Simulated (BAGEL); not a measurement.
# BAsH2F2 (SMILES FB(F)[AsH2]) at HF/6-31G(d) (density fitting with qzvpp-jkfit, spherical functions)

Aim: the vertical singlet–triplet gap of BAsH2F2 at HF/6-31G* (density fitting with qzvpp-jkfit, spherical functions), from 2 runs. 

The results are computed with BAGEL 1.2.2.

3 further runs of the same task are left out: 3 that didn't finish. Runs told in other sessions of the task aren't counted.

## (1) The molecule

BAsH2F2: 6 atoms, total charge 0, spin state singlet. As SMILES, `FB(F)[AsH2]`. Geometry: a GFN2-xTB relaxation, a rough one for these elements and not checked as a minimum.

Bond lengths: F1–B2 1.319 Å, B2–F3 1.320 Å, B2–As4 2.014 Å, As4–H5 1.499 Å, As4–H6 1.499 Å. Angles: F1–B2–F3 113.3°, F1–B2–As4 123.3°, F3–B2–As4 123.3°, B2–As4–H5 92.8°, B2–As4–H6 92.8°, H5–As4–H6 90.6°.

## (2) A single-point energy at HF/6-31G(d) (density fitting with qzvpp-jkfit, spherical functions)

calc.json

```json
{ "bagel": [

{
  "title": "molecule",
  "basis": "6-31gs.json",
  "df_basis": "qzvpp-jkfit",
  "angstrom": true,
  "geometry": [
    { "atom": "F", "xyz": [       1.062910,      -1.552530,      -0.329520 ] },
    { "atom": "B", "xyz": [       0.044880,      -0.848020,       0.125550 ] },
    { "atom": "F", "xyz": [      -0.576600,      -1.422770,       1.138490 ] },
    { "atom": "As", "xyz": [      -0.577910,       0.869150,      -0.721970 ] },
    { "atom": "H", "xyz": [       0.815010,       1.413670,      -0.816780 ] },
    { "atom": "H", "xyz": [      -0.768300,       1.540500,       0.604230 ] }
  ]
},

{ "title": "hf" },

{ "title": "print", "file": "orbitals.molden", "orbitals": true }

]}
```

The basis set 6-31G* is read from a file made from the Basis Set Exchange's data (not shown).

On the command line:

```console
$ BAGEL_NUM_THREADS=1 BAGEL calc.json > calc.out
```

Output:

```text
* using 1 threads per process

  ===============================================================
  ===============================================================

  *** Geometry ***

  { "atom" : "F", "xyz" : [      2.008609,     -2.933857,     -0.622703 ] },
  { "atom" : "B", "xyz" : [      0.084811,     -1.602526,      0.237255 ] },
  { "atom" : "F", "xyz" : [     -1.089616,     -2.688646,      2.151434 ] },
  { "atom" : "As", "xyz" : [     -1.092092,      1.642455,     -1.364326 ] },
  { "atom" : "H", "xyz" : [      1.540146,      2.671449,     -1.543491 ] },
  { "atom" : "H", "xyz" : [     -1.451877,      2.911123,      1.141829 ] },

  Number of auxiliary basis functions:      531

  Since a DF basis is specified, we compute 2- and 3-index integrals:
    o Being stored without compression. Storage requirement is 0.026 GB

  Number of basis functions:       78
  Number of electrons      :       58

    * METHOD: MOLECULE                             0.32

  *** RHF ***

  === Nuclear Repulsion ===
   236.7249699046

      * DIIS with orbital gradients will be used.

  === RHF iteration (6-31gs.json) ===
      0      -2458.56330060          0.01944541           0.11
      1      -2458.68482981          0.01206784           0.10
      2      -2458.73866165          0.00122342           0.10
      3      -2458.74000237          0.00025357           0.11
      4      -2458.74005197          0.00008282           0.11
      5      -2458.74005894          0.00002226           0.11
      6      -2458.74005936          0.00000860           0.11
      7      -2458.74005944          0.00000214           0.11
      8      -2458.74005944          0.00000068           0.10
      9      -2458.74005944          0.00000033           0.11
     10      -2458.74005944          0.00000007           0.11
     11      -2458.74005944          0.00000002           0.11
     12      -2458.74005944          0.00000001           0.11
    * SCF iteration converged.

    * Permanent dipole moment:
           (   -0.025843,    -0.437290,     0.013087) a.u.

    * METHOD: HF                                   1.64

    * METHOD: PRINT                                0.01

  ===============================================================
```

Run time: 2.1 s. Hardware: 1 thread of Arm Neoverse V2, shared host; peak memory 0.13 GiB.

## (3) The triplet, same level

input.json

```json
{ "bagel" : [

{
  "title" : "molecule",
  "basis" : "6-31gs.json",
  "df_basis" : "qzvpp-jkfit",
  "angstrom" : "true",
  "geometry" : [
    { "atom" : "F", "xyz" : [    1.062910,   -1.552530,   -0.329520 ] },
    { "atom" : "B", "xyz" : [    0.044880,   -0.848020,    0.125550 ] },
    { "atom" : "F", "xyz" : [   -0.576600,   -1.422770,    1.138490 ] },
    { "atom" : "As", "xyz" : [   -0.577910,    0.869150,   -0.721970 ] },
    { "atom" : "H", "xyz" : [    0.815010,    1.413670,   -0.816780 ] },
    { "atom" : "H", "xyz" : [   -0.768300,    1.540500,    0.604230 ] }
  ]
},
{
  "title" : "uhf",
  "nopen" : 2
},
{
  "title" : "print",
  "file" : "orbitals.molden",
  "orbitals" : "true"
}

]}
```

The basis set 6-31G* is read from a file made from the Basis Set Exchange's data (not shown).

On the command line:

```console
$ BAGEL_NUM_THREADS=1 BAGEL input.json > input.out
```

Output:

```text
* using 1 threads per process

  ===============================================================
  ===============================================================

  *** Geometry ***

  { "atom" : "F", "xyz" : [      2.008609,     -2.933857,     -0.622703 ] },
  { "atom" : "B", "xyz" : [      0.084811,     -1.602526,      0.237255 ] },
  { "atom" : "F", "xyz" : [     -1.089616,     -2.688646,      2.151434 ] },
  { "atom" : "As", "xyz" : [     -1.092092,      1.642455,     -1.364326 ] },
  { "atom" : "H", "xyz" : [      1.540146,      2.671449,     -1.543491 ] },
  { "atom" : "H", "xyz" : [     -1.451877,      2.911123,      1.141829 ] },

  Number of auxiliary basis functions:      531

  Since a DF basis is specified, we compute 2- and 3-index integrals:
    o Being stored without compression. Storage requirement is 0.026 GB

  Number of basis functions:       78
  Number of electrons      :       58

    * METHOD: MOLECULE                             0.33

  *** Open-shell HF ***

  === Nuclear Repulsion ===
   236.7249699046

      * DIIS with orbital gradients will be used.

  === UHF iteration (6-31gs.json) ===
      0      -2458.31046333          0.03835176           0.22
      1      -2458.46462697          0.02398063           0.22
      2      -2458.50894571          0.01412745           0.21
      3      -2458.53050749          0.00135095           0.21
      4      -2458.53198753          0.00077297           0.22
      5      -2458.53261733          0.00049145           0.22
      6      -2458.53322550          0.00019902           0.22
      7      -2458.53332728          0.00010020           0.21
      8      -2458.53334659          0.00005222           0.22
      9      -2458.53335480          0.00003031           0.22
     10      -2458.53335697          0.00002349           0.21
     11      -2458.53335842          0.00001911           0.22
     12      -2458.53336021          0.00001336           0.21
     13      -2458.53336151          0.00000809           0.22
     14      -2458.53336200          0.00000478           0.22
     15      -2458.53336216          0.00000208           0.22
     16      -2458.53336218          0.00000118           0.22
     17      -2458.53336219          0.00000061           0.22
     18      -2458.53336219          0.00000032           0.22
     19      -2458.53336219          0.00000022           0.22
     20      -2458.53336219          0.00000014           0.22
     21      -2458.53336219          0.00000011           0.21
     22      -2458.53336219          0.00000008           0.22
     23      -2458.53336219          0.00000005           0.22
     24      -2458.53336219          0.00000004           0.22
     25      -2458.53336219          0.00000002           0.22
     26      -2458.53336219          0.00000001           0.22
     27      -2458.53336219          0.00000001           0.22
     28      -2458.53336219          0.00000001           0.22
    * SCF iteration converged.

    * S^2 (UHF) is 2.0098

    * Permanent dipole moment:
           (    0.456509,    -1.164117,     0.615992) a.u.

    * METHOD: UHF                                  6.57

    * METHOD: PRINT                                0.01

  ===============================================================
```

It took 7.2 s on 1 thread of Arm Neoverse V2, shared host; peak memory 0.13 GiB.

## (4) Outcome

At HF/6-31G* (density fitting with qzvpp-jkfit, spherical functions):

| quantity | value |
| --- | --- |
| singlet: total energy | -2458.74006 Eh |
| singlet: dipole moment | 1.11 D |
| singlet: HOMO energy | -10.58 eV |
| singlet: LUMO energy | 3.54 eV |
| singlet: HOMO–LUMO gap | 14.12 eV |
| triplet: total energy | -2458.53336 Eh |
| triplet: dipole moment | 3.54 D |
| triplet: ⟨S²⟩ | 2.010 |
| vertical energy of the triplet above the singlet | 5.625 eV |

What this shows: At this shape the triplet lies 5.62 eV (130 kcal/mol) above the singlet.
